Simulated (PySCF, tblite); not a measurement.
# C₆H₈ClNO, a complex of two parts: infrared bands, interaction energy, NMR shifts and electronic excitations, part 2 of 3

tblite 0.8.0 and PySCF 2.14.0. Atoms count from 0, parts from 1.

## 5. NMR shieldings: PBE0/pcSseg-1

What the job is given:

```
{"job": {"kind": "nmr", "xc": "PBE0", "basis": "pcSseg-1"}, "charge": 0, "multiplicity": 1, "parts": [{"atoms": "0-4", "charge": 0, "multiplicity": 1}, {"atoms": "5-16", "charge": 0, "multiplicity": 1}]}
C     -0.137115     0.035130    -0.217945
Cl     1.543417    -0.154338     0.322310
H     -0.169230    -0.152675    -1.286695
H     -0.749268    -0.685116     0.322889
H     -0.445971     1.052490     0.001755
O     -1.329172    -2.206651     1.627892
N     -0.635660    -2.668692     2.570903
C     -1.183030    -2.858631     3.792974
C     -0.451913    -3.362133     4.842347
C      0.883012    -3.691841     4.661242
C      1.435933    -3.492558     3.404732
C      0.666396    -2.984768     2.385087
H     -2.223806    -2.585193     3.875737
H     -0.931586    -3.494452     5.799330
H      1.471592    -4.090118     5.471062
H      2.470592    -3.727747     3.211714
H      1.052978    -2.800633     1.394455
```

Level: GIAO PBE0/pcSseg-1 NMR shielding, non-relativistic, gas phase.

Output:

```text
coarse grid: 15248 points
cycle   1  E = -822.7212165599  dE =  1.548e+00  |g| = 8.630e-01  |ddm| = 3.809e+00
cycle   2  E = -822.0541533096  dE =  6.671e-01  |g| = 1.977e+00  |ddm| = 2.737e+00
cycle   3  E = -822.8339744171  dE = -7.798e-01  |g| = 3.577e-01  |ddm| = 2.335e+00
cycle   4  E = -822.8607179261  dE = -2.674e-02  |g| = 1.623e-01  |ddm| = 4.826e-01
cycle   5  E = -822.8664574966  dE = -5.740e-03  |g| = 4.716e-02  |ddm| = 1.723e-01
cycle   6  E = -822.8670107212  dE = -5.532e-04  |g| = 1.005e-02  |ddm| = 5.486e-02
cycle   7  E = -822.8670346687  dE = -2.395e-05  |g| = 3.886e-03  |ddm| = 1.157e-02
cycle   8  E = -822.8670379925  dE = -3.324e-06  |g| = 5.147e-04  |ddm| = 3.147e-03
final grid: 144176 points
cycle   9  E = -822.9284292617  dE = -2.799e-05  |g| = 1.225e-02  |ddm| = 3.750e-02
cycle  10  E = -822.9283392077  dE =  9.005e-05  |g| = 2.416e-02  |ddm| = 3.106e-02
cycle  11  E = -822.9284578412  dE = -1.186e-04  |g| = 3.643e-03  |ddm| = 2.433e-02
cycle  12  E = -822.9284607401  dE = -2.899e-06  |g| = 6.950e-04  |ddm| = 3.877e-03
cycle  13  E = -822.9284608213  dE = -8.119e-08  |g| = 2.745e-04  |ddm| = 6.526e-04
cycle  14  E = -822.9284608397  dE = -1.843e-08  |g| = 6.002e-05  |ddm| = 2.718e-04
cycle  15  E = -822.9284608405  dE = -7.976e-10  |g| = 1.914e-05  |ddm| = 7.074e-05
converged SCF energy = -822.9284608405

GIAO shielding tensors (ppm)
atom      isotropic    diamagn.    paramagn.     s11        s22        s33       span
  0 C      154.233     251.601     -97.368    133.518    138.452    190.728     57.211
  1 Cl     958.066    1149.953    -191.887    888.933    894.163   1091.101    202.168
  2 H       28.730      31.494      -2.764     23.389     26.525     36.274     12.885
  3 H       26.269      31.694      -5.425     18.379     25.432     34.995     16.616
  4 H       28.793      31.936      -3.144     23.692     26.217     36.469     12.776
  5 O     -101.614     400.802    -502.416   -325.510   -131.378    152.046    477.556
  6 N      -66.827     317.998    -384.825   -189.894   -154.434    143.849    333.743
  7 C       42.553     243.112    -200.559    -37.214     37.864    127.009    164.223
  8 C       54.751     258.773    -204.022    -57.465     48.346    173.371    230.835
  9 C       60.834     251.650    -190.816    -41.360     39.423    184.440    225.800
 10 C       54.107     256.651    -202.544    -58.999     47.582    173.739    232.739
 11 C       40.021     253.337    -213.316    -37.887     28.630    129.319    167.206
 12 H       23.360      30.270      -6.910     20.051     23.315     26.714      6.663
 13 H       24.337      24.620      -0.284     21.708     24.451     26.852      5.144
 14 H       24.664      25.575      -0.911     22.296     25.014     26.681      4.385
 15 H       24.303      30.171      -5.867     21.575     23.862     27.473      5.897
 16 H       22.790      33.587     -10.797     19.079     22.647     26.645      7.566

== part 1 alone, relaxed ==
coarse grid: 4576 points
cycle   1  E = -499.8600479326  dE = -6.490e-03  |g| = 1.679e-01  |ddm| = 1.746e+00
cycle   2  E = -499.8641658668  dE = -4.118e-03  |g| = 1.386e-01  |ddm| = 3.946e-01
cycle   3  E = -499.8687336855  dE = -4.568e-03  |g| = 2.505e-02  |ddm| = 1.730e-01
cycle   4  E = -499.8688342462  dE = -1.006e-04  |g| = 1.105e-02  |ddm| = 2.163e-02
cycle   5  E = -499.8688640393  dE = -2.979e-05  |g| = 1.462e-03  |ddm| = 8.017e-03
cycle   6  E = -499.8688645352  dE = -4.959e-07  |g| = 3.424e-04  |ddm| = 1.356e-03
final grid: 39072 points
cycle   7  E = -499.8798642865  dE = -1.198e-05  |g| = 5.025e-03  |ddm| = 1.012e-02
cycle   8  E = -499.8798629378  dE =  1.349e-06  |g| = 5.187e-03  |ddm| = 6.610e-03
cycle   9  E = -499.8798693846  dE = -6.447e-06  |g| = 7.730e-04  |ddm| = 3.713e-03
cycle  10  E = -499.8798695094  dE = -1.248e-07  |g| = 7.817e-05  |ddm| = 7.533e-04
cycle  11  E = -499.8798695109  dE = -1.494e-09  |g| = 1.412e-05  |ddm| = 9.947e-05
cycle  12  E = -499.8798695109  dE = -4.491e-11  |g| = 2.484e-06  |ddm| = 1.251e-05
converged SCF energy = -499.8798695109

GIAO shielding tensors (ppm)
atom      isotropic    diamagn.    paramagn.     s11        s22        s33       span
  0 C      155.570     247.377     -91.807    138.411    138.414    189.886     51.475
  1 Cl     947.416    1145.955    -198.539    869.586    869.595   1103.066    233.480
  2 H       28.595      28.827      -0.232     23.257     26.459     36.068     12.812
  3 H       28.593      28.825      -0.232     23.255     26.457     36.068     12.812
  4 H       28.594      28.826      -0.232     23.256     26.458     36.068     12.812

== part 2 alone, relaxed ==
coarse grid: 10680 points
cycle   1  E = -322.8461948607  dE =  1.547e+00  |g| = 8.647e-01  |ddm| = 3.390e+00
cycle   2  E = -322.1069875840  dE =  7.392e-01  |g| = 2.040e+00  |ddm| = 2.975e+00
cycle   3  E = -322.9602553412  dE = -8.533e-01  |g| = 3.495e-01  |ddm| = 2.556e+00
cycle   4  E = -322.9853200697  dE = -2.506e-02  |g| = 1.697e-01  |ddm| = 4.814e-01
cycle   5  E = -322.9917637983  dE = -6.444e-03  |g| = 4.472e-02  |ddm| = 1.790e-01
cycle   6  E = -322.9922652303  dE = -5.014e-04  |g| = 9.920e-03  |ddm| = 5.244e-02
cycle   7  E = -322.9922891442  dE = -2.391e-05  |g| = 3.925e-03  |ddm| = 1.168e-02
cycle   8  E = -322.9922925393  dE = -3.395e-06  |g| = 3.904e-04  |ddm| = 3.188e-03
final grid: 105104 points
cycle   9  E = -323.0418077842  dE = -1.065e-05  |g| = 1.241e-02  |ddm| = 3.275e-02
cycle  10  E = -323.0416840384  dE =  1.237e-04  |g| = 2.737e-02  |ddm| = 3.432e-02
cycle  11  E = -323.0418378249  dE = -1.538e-04  |g| = 2.669e-03  |ddm| = 2.695e-02
cycle  12  E = -323.0418394604  dE = -1.635e-06  |g| = 5.611e-04  |ddm| = 2.845e-03
cycle  13  E = -323.0418395088  dE = -4.842e-08  |g| = 2.413e-04  |ddm| = 4.923e-04
cycle  14  E = -323.0418395242  dE = -1.539e-08  |g| = 4.172e-05  |ddm| = 2.659e-04
cycle  15  E = -323.0418395246  dE = -3.707e-10  |g| = 1.541e-05  |ddm| = 4.575e-05
converged SCF energy = -323.0418395246

GIAO shielding tensors (ppm)
atom      isotropic    diamagn.    paramagn.     s11        s22        s33       span
  0 O     -142.340     397.878    -540.218   -422.013   -160.992    155.984    577.997
  1 N      -71.564     316.864    -388.428   -191.606   -165.052    141.965    333.571
  2 C       42.376     247.294    -204.918    -37.308     38.121    126.313    163.621
  3 C       54.170     256.762    -202.593    -59.300     48.700    173.110    232.410
  4 C       63.210     252.793    -189.583    -37.566     42.860    184.336    221.902
  5 C       54.143     256.769    -202.626    -59.388     48.710    173.106    232.494
  6 C       42.420     247.285    -204.865    -37.229     38.078    126.412    163.641
  7 H       23.412      29.508      -6.096     20.367     23.444     26.424      6.057
  8 H       24.358      30.286      -5.927     21.899     24.100     27.076      5.178
  9 H       24.785      30.770      -5.985     22.570     24.992     26.793      4.223
 10 H       24.357      30.290      -5.933     21.900     24.092     27.080      5.180
 11 H       23.416      29.505      -6.089     20.371     23.450     26.429      6.058
```

Run time: 89 s. Hardware: 1 thread of Arm Neoverse N1, shared host; peak memory 0.91 GiB.

Shifts follow as δ = σ(reference) − σ, with reference shieldings (ppm) from runs at the same level and on the same kind of geometry: ¹H TMS 31.72, ¹³C TMS 186.9, ¹⁵N NH3 267.7, ¹⁷O H2O 336.1, ³⁵Cl HCl 950. The references are single molecules in the gas phase, so shifts against H2O, NH3, PH3, H3PO4 or CFCl3 are not on the usual liquid scales and can be off by tens of ppm.

```csv
atoms,environment,σ (ppm),δ (ppm)
C11,"carbon bonded to C, N, H",40.0,146.9
C7,"carbon bonded to C, N, H",42.6,144.4
C10,"carbon bonded to 2 C, H",54.1,132.8
C8,"carbon bonded to 2 C, H",54.8,132.2
C9,"carbon bonded to 2 C, H",60.8,126.1
C0,"carbon bonded to Cl, 3 H",154.2,32.7
H16,"hydrogen on a carbon bonded to C, N",22.79,8.93
H12,"hydrogen on a carbon bonded to C, N",23.36,8.36
H15,hydrogen on a carbon bonded to 2 C,24.30,7.41
H13,hydrogen on a carbon bonded to 2 C,24.34,7.38
H14,hydrogen on a carbon bonded to 2 C,24.66,7.05
H3,hydrogen on a carbon bonded to Cl,26.27,5.45
H2,hydrogen on a carbon bonded to Cl,28.73,2.99
H4,hydrogen on a carbon bonded to Cl,28.79,2.92
Cl1,chlorine bonded to C,958,-8
O5,oxygen bonded to N,-101.6,437.7
N6,"nitrogen bonded to 2 C, O",-66.8,334.6
```

Charges from the same density, by scheme (e):

```csv
atoms,Mulliken,IAO,Hirshfeld,ESP fit
C0,-0.28,-0.41,-0.09,-0.41
Cl1,-0.23,-0.12,-0.08,-0.17
O5,-0.47,-0.53,-0.27,-0.62
N6,-0.15,0.29,0.12,0.69
C7,0.23,-0.09,0.00,-0.28
C8,-0.20,-0.15,-0.04,-0.09
C9,-0.03,-0.16,-0.05,-0.22
C10,-0.20,-0.15,-0.04,-0.11
C11,0.26,-0.08,0.00,-0.23
```

Mayer bond orders: C0–Cl1 0.95, O5–N6 1.23, N6–C7 1.15, C7–C8 1.44, C8–C9 1.40, C9–C10 1.40, C10–C11 1.44, C11–N6 1.14.

Ring of atoms N6, C7, C8, C9, C10, C11: NICS(0) -6.8, NICS(1) -8.9, NICS(1)zz -22.1 ppm (means of both faces).

Against the parts alone, each relaxed by itself:

```csv
atom,σ alone (ppm),σ in the cluster,shift on binding (ppm)
O5,-142.34,-101.61,-40.73
Cl1,947.42,958.07,-10.65
N6,-71.56,-66.83,-4.74
C11,42.42,40.02,+2.40
C9,63.21,60.83,+2.38
H3,28.59,26.27,+2.32
H16,23.42,22.79,+0.63
H4,28.59,28.79,-0.20
H2,28.59,28.73,-0.14
```

## 6. Counterpoise and decomposition: wB97M-D3(BJ)/def2-SVP

Settings changed since step 5:

```diff
@@ -1,2 +1,2 @@
-{"job": {"kind": "nmr", "xc": "PBE0", "basis": "pcSseg-1"}, "charge": 0, "multiplicity": 1, "parts": [{"atoms": "0-4", "charge": 0, "multiplicity": 1}, {"atoms": "5-16", "charge": 0, "multiplicity": 1}]}
+{"job": {"kind": "inter", "xc": "wB97M-D3(BJ)", "basis": "def2-SVP"}, "charge": 0, "multiplicity": 1, "parts": [{"atoms": "0-4", "charge": 0, "multiplicity": 1}, {"atoms": "5-16", "charge": 0, "multiplicity": 1}]}
 C     -0.137115     0.035130    -0.217945
```

Level: wB97M-D3(BJ)/def2-SVP interaction energy, counterpoise and uncorrected, gas phase.

Output:

```text
part 1, own basis, geometry of the cluster
coarse grid: 18912 points
cycle   1  E = -499.9620202094  dE =  1.599e-02  |g| = 2.581e-01  |ddm| = 1.937e+00
cycle   2  E = -499.9727810776  dE = -1.076e-02  |g| = 2.092e-01  |ddm| = 5.045e-01
cycle   3  E = -499.9835017032  dE = -1.072e-02  |g| = 1.617e-02  |ddm| = 1.951e-01
cycle   4  E = -499.9835982371  dE = -9.653e-05  |g| = 5.863e-03  |ddm| = 2.470e-02
cycle   5  E = -499.9836106744  dE = -1.244e-05  |g| = 1.003e-03  |ddm| = 9.481e-03
cycle   6  E = -499.9836112503  dE = -5.760e-07  |g| = 2.613e-04  |ddm| = 2.608e-03
final grid: 39072 points
cycle   7  E = -499.9835564489  dE = -3.550e-08  |g| = 1.218e-04  |ddm| = 6.036e-04
cycle   8  E = -499.9835564530  dE = -4.116e-09  |g| = 5.294e-05  |ddm| = 2.033e-04
cycle   9  E = -499.9835564537  dE = -7.540e-10  |g| = 1.005e-05  |ddm| = 5.662e-05
converged SCF energy = -499.9835564537

part 2, own basis, geometry of the cluster
coarse grid: 48560 points
cycle   1  E = -323.0934548739  dE =  1.894e+00  |g| = 9.167e-01  |ddm| = 4.005e+00
cycle   2  E = -322.8585032815  dE =  2.350e-01  |g| = 1.470e+00  |ddm| = 2.803e+00
cycle   3  E = -323.2703506048  dE = -4.118e-01  |g| = 1.099e-01  |ddm| = 1.895e+00
cycle   4  E = -323.2722691437  dE = -1.919e-03  |g| = 7.851e-02  |ddm| = 1.903e-01
cycle   5  E = -323.2736362224  dE = -1.367e-03  |g| = 8.211e-03  |ddm| = 9.175e-02
cycle   6  E = -323.2736684863  dE = -3.226e-05  |g| = 4.146e-03  |ddm| = 2.176e-02
cycle   7  E = -323.2736763338  dE = -7.848e-06  |g| = 1.788e-03  |ddm| = 1.243e-02
final grid: 105104 points
cycle   8  E = -323.2737080326  dE = -1.080e-06  |g| = 1.226e-03  |ddm| = 5.333e-03
cycle   9  E = -323.2737081711  dE = -1.385e-07  |g| = 1.642e-03  |ddm| = 2.646e-03
cycle  10  E = -323.2737086943  dE = -5.232e-07  |g| = 2.726e-04  |ddm| = 1.736e-03
cycle  11  E = -323.2737087359  dE = -4.167e-08  |g| = 2.200e-04  |ddm| = 5.684e-04
cycle  12  E = -323.2737087618  dE = -2.590e-08  |g| = 2.119e-05  |ddm| = 8.933e-04
cycle  13  E = -323.2737087620  dE = -1.399e-10  |g| = 6.558e-06  |ddm| = 3.227e-05
converged SCF energy = -323.2737087620

part 1, own basis, relaxed alone
coarse grid: 18912 points
cycle   1  E = -499.9621671095  dE =  1.528e-02  |g| = 2.575e-01  |ddm| = 1.937e+00
cycle   2  E = -499.9728742962  dE = -1.071e-02  |g| = 2.088e-01  |ddm| = 5.031e-01
cycle   3  E = -499.9835514506  dE = -1.068e-02  |g| = 1.611e-02  |ddm| = 1.948e-01
cycle   4  E = -499.9836474382  dE = -9.599e-05  |g| = 5.841e-03  |ddm| = 2.460e-02
cycle   5  E = -499.9836597720  dE = -1.233e-05  |g| = 1.000e-03  |ddm| = 9.414e-03
cycle   6  E = -499.9836603457  dE = -5.737e-07  |g| = 2.606e-04  |ddm| = 2.597e-03
final grid: 39072 points
cycle   7  E = -499.9836131144  dE = -3.482e-08  |g| = 1.225e-04  |ddm| = 5.848e-04
cycle   8  E = -499.9836131186  dE = -4.130e-09  |g| = 5.411e-05  |ddm| = 2.081e-04
cycle   9  E = -499.9836131194  dE = -7.842e-10  |g| = 1.015e-05  |ddm| = 5.846e-05
converged SCF energy = -499.9836131194

part 2, own basis, relaxed alone
coarse grid: 48560 points
cycle   1  E = -323.0951138632  dE =  1.898e+00  |g| = 9.138e-01  |ddm| = 4.007e+00
cycle   2  E = -322.8683045763  dE =  2.268e-01  |g| = 1.456e+00  |ddm| = 2.768e+00
cycle   3  E = -323.2705765351  dE = -4.023e-01  |g| = 1.088e-01  |ddm| = 1.864e+00
cycle   4  E = -323.2724588975  dE = -1.882e-03  |g| = 7.778e-02  |ddm| = 1.878e-01
cycle   5  E = -323.2737987456  dE = -1.340e-03  |g| = 8.226e-03  |ddm| = 9.125e-02
cycle   6  E = -323.2738314557  dE = -3.271e-05  |g| = 4.231e-03  |ddm| = 2.192e-02
cycle   7  E = -323.2738396113  dE = -8.156e-06  |g| = 1.849e-03  |ddm| = 1.261e-02
final grid: 105104 points
cycle   8  E = -323.2738438907  dE = -1.127e-06  |g| = 1.277e-03  |ddm| = 5.233e-03
cycle   9  E = -323.2738440292  dE = -1.385e-07  |g| = 1.718e-03  |ddm| = 2.764e-03
cycle  10  E = -323.2738446015  dE = -5.723e-07  |g| = 2.822e-04  |ddm| = 1.804e-03
cycle  11  E = -323.2738446459  dE = -4.441e-08  |g| = 2.277e-04  |ddm| = 5.837e-04
cycle  12  E = -323.2738446736  dE = -2.766e-08  |g| = 2.093e-05  |ddm| = 9.216e-04
cycle  13  E = -323.2738446737  dE = -1.355e-10  |g| = 5.962e-06  |ddm| = 3.219e-05
converged SCF energy = -323.2738446737

cluster
final grid: 144176 points
cycle   1  E = -823.2652570603  dE = -7.702e-03  |g| = 2.802e-02  |ddm| = 5.527e-01
cycle   2  E = -823.2659127889  dE = -6.557e-04  |g| = 1.071e-02  |ddm| = 1.477e-01
cycle   3  E = -823.2659940269  dE = -8.124e-05  |g| = 8.302e-03  |ddm| = 5.432e-02
cycle   4  E = -823.2660166916  dE = -2.266e-05  |g| = 1.789e-03  |ddm| = 1.929e-02
cycle   5  E = -823.2660183207  dE = -1.629e-06  |g| = 1.167e-03  |ddm| = 4.531e-03
cycle   6  E = -823.2660189025  dE = -5.817e-07  |g| = 3.357e-04  |ddm| = 3.749e-03
cycle   7  E = -823.2660189833  dE = -8.082e-08  |g| = 1.977e-04  |ddm| = 1.030e-03
cycle   8  E = -823.2660190001  dE = -1.677e-08  |g| = 5.748e-05  |ddm| = 6.066e-04
cycle   9  E = -823.2660190019  dE = -1.794e-09  |g| = 2.358e-05  |ddm| = 1.574e-04
cycle  10  E = -823.2660190021  dE = -2.376e-10  |g| = 9.724e-06  |ddm| = 5.674e-05
converged SCF energy = -823.2660190021

part 1 in the basis of the cluster
final grid: 144176 points
cycle   1  E = -499.9856014547  dE = -2.046e-03  |g| = 1.229e-02  |ddm| = 2.998e-01
cycle   2  E = -499.9857344636  dE = -1.330e-04  |g| = 3.281e-03  |ddm| = 6.110e-02
cycle   3  E = -499.9857456367  dE = -1.117e-05  |g| = 1.303e-03  |ddm| = 1.888e-02
cycle   4  E = -499.9857462200  dE = -5.833e-07  |g| = 2.710e-04  |ddm| = 2.775e-03
cycle   5  E = -499.9857462538  dE = -3.380e-08  |g| = 1.205e-04  |ddm| = 7.536e-04
cycle   6  E = -499.9857462592  dE = -5.327e-09  |g| = 1.211e-05  |ddm| = 2.730e-04
cycle   7  E = -499.9857462593  dE = -1.127e-10  |g| = 3.289e-06  |ddm| = 5.139e-05
converged SCF energy = -499.9857462593

part 2 in the basis of the cluster
final grid: 144176 points
cycle   1  E = -323.2766129737  dE = -2.903e-03  |g| = 1.645e-02  |ddm| = 3.330e-01
cycle   2  E = -323.2768005662  dE = -1.876e-04  |g| = 9.494e-03  |ddm| = 6.782e-02
cycle   3  E = -323.2768206419  dE = -2.008e-05  |g| = 7.055e-03  |ddm| = 2.199e-02
cycle   4  E = -323.2768348206  dE = -1.418e-05  |g| = 9.151e-04  |ddm| = 1.295e-02
cycle   5  E = -323.2768351797  dE = -3.591e-07  |g| = 5.178e-04  |ddm| = 2.487e-03
cycle   6  E = -323.2768352917  dE = -1.120e-07  |g| = 1.787e-04  |ddm| = 1.476e-03
cycle   7  E = -323.2768353066  dE = -1.493e-08  |g| = 8.279e-05  |ddm| = 4.657e-04
cycle   8  E = -323.2768353111  dE = -4.529e-09  |g| = 1.694e-05  |ddm| = 3.379e-04
cycle   9  E = -323.2768353113  dE = -2.095e-10  |g| = 8.566e-06  |ddm| = 5.281e-05
converged SCF energy = -323.2768353113

Interaction energy (kcal/mol)
  counterpoise       -3.954
  uncorrected        -7.290
  dispersion part    -1.797
  deformation         0.119
  binding            -3.836

Decomposition of the uncorrected value (kcal/mol)
  electrostatic      -5.343
  Pauli               5.161
  orbital            -5.311
  dispersion         -1.797

Charge of each part in the cluster: -0.012 0.012
```

It took 2.4 min on 1 thread of Arm Neoverse N1, shared host; peak memory 0.68 GiB.

In short: -3.95 kcal/mol with counterpoise, basis-set superposition error 3.34.

(Continued in part 3 of 3.)
